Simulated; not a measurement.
# MgTi: one candidate of a structure search, part 2 of 2

Aim: relax a trial structure of MgTi and see where it ends.

DFT PBE, scalar-relativistic, plane waves, PAW.

### Step 4. Relaxation on the finer mesh

The input, input.yaml:

```yaml
crystal:
  lattice:
    - [3.96305066, 0.0, 0.0]
    - [0.0, 3.96305066, 0.0]
    - [0.0, 0.0, 2.8023]
  atoms:
    - { symbol: Mg, position: [0.0, 0.0, 0.0] }
    - { symbol: Ti, position: [0.5, 0.5, 0.0], spin: 0.8 }
basis:
  ecutwfc: 420
kpoints:
  mp_grid: { grid: [14, 14, 20] }
hamiltonian:
  xc: pbe
scf:
  occupations: { method: gaussian, width: 0.1 }
output:
  forces: true
  stress: true
  eigenvalues: true
  populations: true
  write_density: true
  write_potential: true
  elf: true
  volumetric_format: npy
magnetization:
  spin_polarized: true
relax:
  adjacent_minimum: "off"
  f_tol: 0.01
  max_steps: 80
  cell: { stress_tol: 0.05 }
```

The run is started by

```bash
dft run input.yaml --threads 1 --pin off --max-ram 2560MiB --backend cpu --events-out ev --progress --plain --runs-dir out
```

Log:

```text
Warning: RAYON_NUM_THREADS=1 ignored (pool sized by the plan → 1); use --threads N
Engine: dft, aarch64-unknown-linux-gnu
Pseudopotentials: kind: paw
Pseudopotential: Mg, paw, valence charge 10, recommended cutoff 420 eV (normal), Mg.paw
Pseudopotential: Ti, paw, valence charge 12, recommended cutoff 420 eV (normal), Ti.paw
Functional definition: PBE
  parameter kappa = 0.804
  parameter beta = 0.06672455060314922
  exchange = pbe_x(kappa = kappa, mu = beta*pi^2/3)
  correlation = pbe_c(beta = beta)
Crystal: 2 atoms, lattice volume = 44.012 Å³
Basis set: ecut = 420 eV, 865 PW (Γ), exchange–correlation on 54×54×40 points (8 copies of the dense FFT grid, shifted against one another)
Bands: 16, of which v1, the nominal top of the filled ones, is band 11 counted from 1 (10 counted from 0)
Symmetry: 16 space group operations
Space group: P4/mmm (ITA 123), of the structure as read, at distance tolerance 3.5e-5 Å
Magnetic group: BNS 123.339 (UNI 999), of the structure as read, at distance tolerance 3.5e-5 Å
k-points: 396 of 3920
Non-local potential: Mg, projectors of the file, l = 0: 3, l = 1: 2, l = 2: 1
Non-local potential: Ti, projectors of the file, l = 0: 3, l = 1: 2, l = 2: 3, l = 3: 1
PAW form: soft (Blöchl's): semilocal exchange-correlation on the pseudo side does not see the compensation charge
PAW one-centre angular grid: Mg, 110 points (default); XC on 64 Gauss nodes
PAW one-centre angular grid: Ti, 590 points (default); XC on 64 Gauss nodes
Initial density: superposition of atomic densities (chi_scale 0.1, normalization cell)
Starting moments: Σ|m| = 0.8 μB on 1 of 2 sites
Initial wavefunctions: pseudopotential atomic-orbital guess
Functional: x = pbe(κ = 0.804, μ = 0.2195149727645171), c = pbe(β = 0.06672455060314922)
iter 1 solved again at ethr=1.28e-3 eV; its pass at ethr=3.10e-3 eV (dr2=2.81e-1 eV) is discarded
SCF iter   1: F=—  HF=-4421.635178 eV  |F-HF|=—  |Δ(HF+E_count)|=         —  Δρ=1.68e-2 (↑1.68e-2 ↓9.42e-3)  dr2=2.82e-1  dr2_m=2.09e-2  M=0.709 μB ∫|m|=0.722 μB  β_m=0.30  ethr=1.28e-3  ⟨swp⟩=1.0  Hψ=74029  notcnv=0
Mixer restart at iter 1: flushing history
preconditioner: auto → Kerker (q_TF=auto, 2.431 Å⁻¹)  [metal: Δε(μ)=0.001 eV  Ē_g=3.851 eV  σ=0.100 eV  W_gap=0.01  n_scr=10 (ndim 8)  ℏωp=13.7 eV  f_vac=0.000  D(μ)=2.46/eV (n_scr^D=30)]
spin=Collinear: Kerker preconditioning applied to the charge; magnetization (m = ρ↑ − ρ↓) channel mixes plain (no charge-response kernel on spin).
SCF iter   2: F=—  HF=-4421.678628 eV  |F-HF|=—  |Δ(HF+E_count)|=         —  Δρ=1.76e-2 (↑1.76e-2 ↓1.44e-2)  dr2=1.92e-1  dr2_m=7.23e-2  M=0.407 μB ∫|m|=0.422 μB  β_m=0.30  ethr=1.28e-3  ⟨swp⟩=2.0  Hψ=16141  notcnv=0
Mixer restart at iter 2: flushing history
SCF iter   3: F=—  HF=-4421.691648 eV  |F-HF|=—  |Δ(HF+E_count)|=   1.30e-2  Δρ=1.15e-2 (↑1.15e-2 ↓1.14e-2)  dr2=1.46e-1  dr2_m=3.34e-2  M=0.420 μB ∫|m|=0.433 μB  β_m=0.65  ethr=8.74e-4  ⟨swp⟩=1.3  Hψ=13078  notcnv=0
SCF iter   4: F=—  HF=-4421.736599 eV  |F-HF|=—  |Δ(HF+E_count)|=   4.50e-2  Δρ=2.77e-3 (↑2.77e-3 ↓2.55e-3)  dr2=2.78e-2  dr2_m=1.88e-4  M=0.443 μB ∫|m|=0.455 μB  β_m=0.77  ethr=6.62e-4  ⟨swp⟩=2.0  Hψ=18871  notcnv=0
SCF iter   5: F=—  HF=-4421.724684 eV  |F-HF|=—  |Δ(HF+E_count)|=   1.19e-2  Δρ=1.20e-3 (↑9.93e-4 ↓1.20e-3)  dr2=1.86e-3  dr2_m=2.14e-4  M=0.457 μB ∫|m|=0.469 μB  β_m=0.89  ethr=1.26e-4  ⟨swp⟩=2.0  Hψ=21690  notcnv=0  defer=47
SCF iter   6: F=—  HF=-4421.726964 eV  |F-HF|=—  |Δ(HF+E_count)|=   2.28e-3  Δρ=6.53e-4 (↑3.71e-4 ↓6.53e-4)  dr2=6.21e-4  dr2_m=1.98e-5  M=0.466 μB ∫|m|=0.478 μB  β_m=0.94  ethr=8.45e-6  ⟨swp⟩=2.1  Hψ=16863  notcnv=0  defer=52
SCF iter   7: F=—  HF=-4421.726958 eV  |F-HF|=—  |Δ(HF+E_count)|=   6.87e-6  Δρ=6.05e-4 (↑6.05e-4 ↓2.03e-4)  dr2=2.03e-4  dr2_m=4.72e-5  M=0.480 μB ∫|m|=0.493 μB  β_m=0.97  ethr=2.82e-6  ⟨swp⟩=2.0  Hψ=17767  notcnv=0  defer=52
SCF iter   8: F=—  HF=-4421.727022 eV  |F-HF|=—  |Δ(HF+E_count)|=   6.45e-5  Δρ=4.35e-4 (↑4.35e-4 ↓2.24e-4)  dr2=4.59e-5  dr2_m=4.15e-5  M=0.490 μB ∫|m|=0.503 μB  β_m=0.99  ethr=9.21e-7  ⟨swp⟩=2.1  Hψ=14988  notcnv=0  defer=52
SCF iter   9: F=—  HF=-4421.727052 eV  |F-HF|=—  |Δ(HF+E_count)|=   2.96e-5  Δρ=2.30e-4 (↑2.30e-4 ↓1.17e-4)  dr2=1.25e-5  dr2_m=1.16e-5  M=0.512 μB ∫|m|=0.526 μB  β_m=0.99  ethr=2.09e-7  ⟨swp⟩=2.0  Hψ=19174  notcnv=0  defer=52
SCF iter  10: F=—  HF=-4421.727071 eV  |F-HF|=—  |Δ(HF+E_count)|=   1.92e-5  Δρ=1.13e-4 (↑1.13e-4 ↓4.78e-5)  dr2=3.55e-6  dr2_m=2.46e-6  M=0.532 μB ∫|m|=0.546 μB  β_m=1.00  ethr=5.68e-8  ⟨swp⟩=2.0  Hψ=20887  notcnv=0  defer=52
SCF iter  11: F=—  HF=-4421.727074 eV  |F-HF|=—  |Δ(HF+E_count)|=   3.24e-6  Δρ=9.46e-6 (↑8.24e-6 ↓9.46e-6)  dr2=1.46e-7  dr2_m=6.06e-9  M=0.545 μB ∫|m|=0.560 μB  β_m=1.00  ethr=1.61e-8  ⟨swp⟩=2.9  Hψ=22304  notcnv=0  defer=52
SCF iter  12: F=—  HF=-4421.727074 eV  |F-HF|=—  |Δ(HF+E_count)|=   1.16e-8  Δρ=3.60e-6 (↑3.60e-6 ↓2.52e-6)  dr2=6.73e-9  dr2_m=2.45e-9  M=0.545 μB ∫|m|=0.559 μB  β_m=0.96  ethr=6.65e-10  ⟨swp⟩=2.2  Hψ=18116  notcnv=0  defer=52
SCF iter  13: F=-4421.727074 eV  HF=-4421.727074 eV  |F-HF|=1.51e-9  |Δ(HF+E_count)|=   2.66e-9  Δρ=1.30e-6 (↑1.30e-6 ↓1.03e-6)  dr2=2.08e-9  dr2_m=1.57e-10  M=0.545 μB ∫|m|=0.560 μB  ethr=3.06e-11  ⟨swp⟩=5.5  Hψ=64533  notcnv=0
the search or the solves at the SCF's close seem to have found levels that the self-consistency loop had missed (the run counts 3). By its estimate they hold under 1e-12 electrons; where the run keeps them, the occupations were computed again with them
SCF 1 converged in 13 iterations: F = -4421.727074 eV  dr2 = 2.08e-9
relax step   1: F+E_penalty+E_count = -4421.72707412 eV  Δ(F+E_penalty+E_count) = +0.000e0 eV  max|allowed force component| = 9.861e-30 eV/Å  Δτ_max = 0.0000 Å  P = -1.515 GPa  Ω = 44.012 Å³  (13 SCF iters, dr2 threshold 1.00e-7 eV, accepted)
[... 22 lines left out ...]
relax step   2: F+E_penalty+E_count = -4421.81453933 eV  Δ(F+E_penalty+E_count) = -8.747e-2 eV  max|allowed force component| = 8.086e-30 eV/Å  Δτ_max = 0.0000 Å  P = -0.959 GPa  Ω = 42.790 Å³  energy of the carried Pulay correction = +4.817e-5 eV  (11 SCF iters, dr2 threshold 2.00e-7 eV, accepted)
[... 20 lines left out ...]
relax step   3: F+E_penalty+E_count = -4421.82897676 eV  Δ(F+E_penalty+E_count) = -1.444e-2 eV  max|allowed force component| = 3.155e-30 eV/Å  Δτ_max = 0.0000 Å  P = +0.902 GPa  Ω = 41.032 Å³  energy of the carried Pulay correction = +1.192e-4 eV  (11 SCF iters, dr2 threshold 2.00e-7 eV, accepted)
[... 18 lines left out ...]
relax step   4: F+E_penalty+E_count = -4421.83200383 eV  Δ(F+E_penalty+E_count) = -3.027e-3 eV  max|allowed force component| = 2.603e-29 eV/Å  Δτ_max = 0.0000 Å  P = -0.163 GPa  Ω = 41.912 Å³  energy of the carried Pulay correction = +8.346e-5 eV  (11 SCF iters, dr2 threshold 2.00e-7 eV, accepted)
[... 17 lines left out ...]
relax step   5: F+E_penalty+E_count = -4421.83213353 eV  Δ(F+E_penalty+E_count) = -1.297e-4 eV  max|allowed force component| = 7.889e-31 eV/Å  Δτ_max = 0.0000 Å  P = +0.003 GPa  Ω = 41.768 Å³  energy of the carried Pulay correction = +8.924e-5 eV  (10 SCF iters, dr2 threshold 2.00e-7 eV, accepted)
[... 15 lines left out ...]
relax step   6: F+E_penalty+E_count = -4421.83195833 eV  Δ(F+E_penalty+E_count) = +1.752e-4 eV  max|allowed force component| = 2.524e-29 eV/Å  Δτ_max = 0.0000 Å  P = +0.007 GPa  Ω = 41.768 Å³  stress off target by 1.83e-2 GPa  SCF on the basis re-selected at this cell (its energy is not comparable with the rows above)  (9 SCF iters)
basis re-selected at this cell: Δ(F+E_penalty+E_count) = +1.752e-4 eV, ΔP = +0.004 GPa vs the last step (what re-selecting the basis moved, of the pressure what is left beyond the Pulay correction that the steps carried, after the strain that the cell walked since its last selection, with what the two solves' SCF thresholds leave and, on support functions, any second-order correction that the steps lacked; it is no measure of the basis error at this ecutwfc). The dense FFT grid was sized anew with the basis: this SCF ran on 27×27×18 points, the steps before it on 27×27×20, so part of this shift can come from that change (see relax.cell in the input reference). This SCF's stress stands 1.83e-2 GPa from its target on what of the cell is left free (relax.cell.stress_tol is 5.00e-2 GPa) and its largest allowed force component is 2.52e-29 eV/Å (relax.f_tol is 1.00e-2 eV/Å): within both
SCF converged after 9 iterations
Magnetization: -0.0000 μB (11.0000 up, 11.0000 down)
Absolute magnetization: 0.0000 μB (∫|ρ↑−ρ↓|, with the PAW one-centre terms)
Spin contamination: 0.0000 ħ² per cell (⟨S²⟩ above its minimum at these occupations)
Per-site moments (μB) at R_I (Å): [(-3.737648338888699e-8, 1.0648157019132638), (-1.36162437209049e-6, 1.0648157019132638)]
Free energy (F): -4421.831958 eV
Harris-Foulkes:  -4421.831958 eV  (|F-HF|=9.09e-13)
Internal energy: -4421.819665 eV  (E = F + TS)
E sigma→0 (E₀):  -4421.825812 eV
Entropy (-TS):   -0.012293 eV (-6.147 meV/atom)
Fermi energy:    8.379280 eV
--- Per-component energies (eV) ---
  E_band       = -543.713079
  E_kinetic    = 346.997910
  E_local      = -2586.093927  (includes V_loc(G=0)·N_el)
  E_nonlocal   = 106.617970
  E_hartree    = 972.891062
  E_xc         = -124.989780
  E_vxc        = -157.393772  (∫ρ·V_xc dr)
  E_paw        = -1340.645009  (= ΣΔE_a)
  E_vpaw       = -199.623494  (= ΣTr[D̂ρ^β])
  E_aug_tail   = 0.000121  (compensation charges beyond the density's cutoff)
  E_ewald      = -1796.598012
  E_smearing   = -0.012293  (= −TS)
  E_closure    = -0.000000  (closes the sum)
  Σ components = -4421.831958   (vs F -4421.831958, Δ=0.00e0)
--- Forces (eV/Å), atoms counted from 1 ---
  atom   1  Mg     0.00000000     0.00000000     0.00000000
  atom   2  Ti     0.00000000    -0.00000000     0.00000000
  max |Σ_I F_I| component: 5.05e-29 eV/Å
--- Stress (GPa, compression-positive) ---
        0.001403       0.000000       0.000000
        0.000000       0.001403       0.000000
        0.000000       0.000000       0.018309
  P = ⅓ Tr σ = 0.0070 GPa (0.070 kbar)
--- Band table (eV; the first three rows and the last of 792) ---
  k-point 0 ↑: bands = ["-67.1857", "-48.5009", "-33.9213", "-33.9213", "-33.8981", "-24.8264", "-24.8264", "-24.1373", "2.0361", "7.1907", "7.4291", "8.8775", "10.7268", "10.7268", "11.3131", "11.3131"]
  k-point 1 ↑: bands = ["-67.1853", "-48.4973", "-33.9209", "-33.9209", "-33.9018", "-24.8236", "-24.8236", "-24.1622", "2.0963", "7.2753", "7.4624", "8.8956", "10.5423", "10.5423", "11.4823", "11.4823"]
  k-point 2 ↑: bands = ["-67.1842", "-48.4869", "-33.9197", "-33.9197", "-33.9126", "-24.8154", "-24.8154", "-24.2342", "2.2756", "7.5224", "7.5608", "8.9486", "10.1921", "10.1921", "11.7973", "11.7973"]
  k-point 395 ↓: bands = ["-67.1690", "-48.3508", "-34.0482", "-33.9060", "-33.9060", "-25.1055", "-24.7186", "-24.7186", "7.1274", "7.1274", "8.4790", "10.3085", "10.3119", "10.8805", "11.9809", "11.9809"]
--- Relaxed structure (5 steps of the walk, 5 accepted, 1 SCFs on fresh bases) ---
  F+E_penalty+E_count = -4421.83195833 eV   max|allowed force component| = 2.524e-29 eV/Å   (the final SCF, on the basis selected at the relaxed cell)
  cell:  # Å, volume = 41.7683 Å³
    - [4.0225202357721495, 3.404808649014756e-33, -5.944904312474034e-33]
    - [3.8371653028578994e-33, 4.0225202357721495, -2.6481845047892543e-33]
    - [-5.579432322277161e-33, -1.872549223928146e-33, 2.581371398577609]
  atoms:
    - { symbol: Mg, position: [-2.505790898909853e-35, 2.277991726281684e-36, 1.2883444583127737e-36] }
    - { symbol: Ti, position: [0.49999999999999994, 0.49999999999999994, -1.288344458312901e-36] }
--- Löwdin populations: 2 sites ---
  site symbol       q [e]    m [muB]
     0     Mg      9.1153     0.0000
     1     Ti     12.2980    -0.0000
  spilling = 0.026666 (of n_electrons = 22.000000)
```

Wall time 5.1 min (1 thread of Arm Neoverse V1, shared host); peak memory 0.71 GiB.

The steps of the relaxation:

| step | energy from step 1 (eV/cell) | largest force component (eV/Å) | pressure (GPa) | volume (Å³) |
| --- | --- | --- | --- | --- |
| 1 | 0.0000 | 0.0000 | -1.51 | 44.01 |
| 2 | -0.0875 | 0.0000 | -0.96 | 42.79 |
| 3 | -0.1019 | 0.0000 | 0.90 | 41.03 |
| 4 | -0.1049 | 0.0000 | -0.16 | 41.91 |
| 5 | -0.1051 | 0.0000 | 0.00 | 41.77 |
| 6 | -0.1049 | 0.0000 | 0.01 | 41.77 |

Step 1 is the start. Step 6 repeats the geometry before it on a plane-wave basis chosen anew for that cell, so its energy need not be comparable with the rows above.

|  | before | after | change |
| --- | --- | --- | --- |
| a (Å) | 3.963 | 4.023 | +1.5 % |
| b (Å) | 3.963 | 4.023 | +1.5 % |
| c (Å) | 2.802 | 2.581 | -7.9 % |
| volume (Å³/atom) | 22.01 | 20.88 | -5.1 % |
| shortest distance (Å) | 2.802 | 2.581 | -7.9 % |
| space group (0.01 Å) | P4/mmm | P4/mmm | same |

The run keeps the 16 symmetry operations of the start, so it could not have lowered the symmetry.

Site by site:

| atom | Löwdin electrons |
| --- | --- |
| Mg1 | 9.12 |
| Ti2 | 12.30 |

The Löwdin counts miss 0.59 of the 22 electrons, which the atomic orbitals do not span, so they are no charges.

Density in a lattice plane of the grid's cell (edges 4.02 and 4.02 Å, at 0.000 of the third edge), which holds Mg and Ti.

Ten even steps from '0' (0.10 e/Å³) to '9' (31.42 e/Å³):
```
753100000000000000000135
321000000000000000000012
000000000000000000000000
000000000000000000000000
000000000000000000000000
000000000000000000000000
000000000000100000000000
000000000012221000000000
000000000122222100000000
000000000123332100000000
000000000122222100000000
000000000012221000000000
000000000000100000000000
000000000000000000000000
000000000000000000000000
000000000000000000000000
000000000000000000000000
321000000000000000000012
753100000000000000000135
974100000000000000000147
```
Columns run along the first of these edges and rows up along the second, over one cell in 24 and 20 even steps from the bottom left corner. Atoms in the plane (fractional): Mg at (1.00, 0.00), Ti at (0.50, 0.50).

ELF in the same plane.

Ten even steps from ' ' (0.02) to '@' (0.65):
```
--==++++--....==##%%##########%%##==....--++++==
******==..  ::++##****++++++****##++::  ..==****
++==--..  ..--++++==--::::::--==++++--..  ..--==
....    ..--====--::..........::--====--..    ..
......::--====::..................::====--::....
====++++++--::..::--==++++++==--::..::--++++++==
######**==::..::==##@@@@@@@@@@##==::..::==**####
%%%%##++--....--##@@@@%%##%%@@@@##--....--++##%%
%%##**==::....==%%@@##--::--##@@%%==....::==**##
%%##**--......==@@@@++..  ..++@@@@==......--**##
%%##**==::....==%%@@##--::--##@@%%==....::==**##
%%%%##++--....--##@@@@%%##%%@@@@##--....--++##%%
######**==::..::==##@@@@@@@@@@##==::..::==**####
====++++++--::..::--==++++++==--::..::--++++++==
......::--====::..................::====--::....
....    ..--====--::..........::--====--..    ..
++==--..  ..--++++==--::::::--==++++--..  ..--==
******==..  ::++##****++++++****##++::  ..==****
--==++++--....==##%%##########%%##==....--++++==
::--++++--....==##%%%%%%%%%%%%%%##==....--++++--
```
Columns run along the first of these edges and rows up along the second, over one cell in 24 and 20 even steps from the bottom left corner. Atoms in the plane (fractional): Mg at (1.00, 0.00), Ti at (0.50, 0.50).

Both are smooth fields of the valence electrons: close to the nuclei they are not physical.

The highest ELF values outside the cores: 0.59 between the atoms, 1.6 Å from Mg; 0.56 beside Mg, off the lines to its neighbours, 1.5 Å from Mg.

### Step 5. What came out

The summary covers parts 1 to 2. Changes of volume or cell count from the first structure of part 1.

| quantity | value |
| --- | --- |
| symmetry at the end (tolerance 0.05 Å) | space group P4/mmm (No. 123) |
| conventional cell | a = 4.023 Å, b = 4.023 Å, c = 2.581 Å, α = 90.00°, β = 90.00°, γ = 90.00° |
| volume | 20.88 Å³/atom |
| energy over the elements | +0.82 eV/atom |
| gap on the mesh | none (metal) |

**Reading.** The space group P4/mmm (No. 123) is kept, and the volume per atom shrinks by 5.1 % from the first guess. The formation energy is positive, so the separate elements lie lower. No finished test with a distortion of lower symmetry is shown, so the end may be a saddle point. Other magnetic orders were not searched.
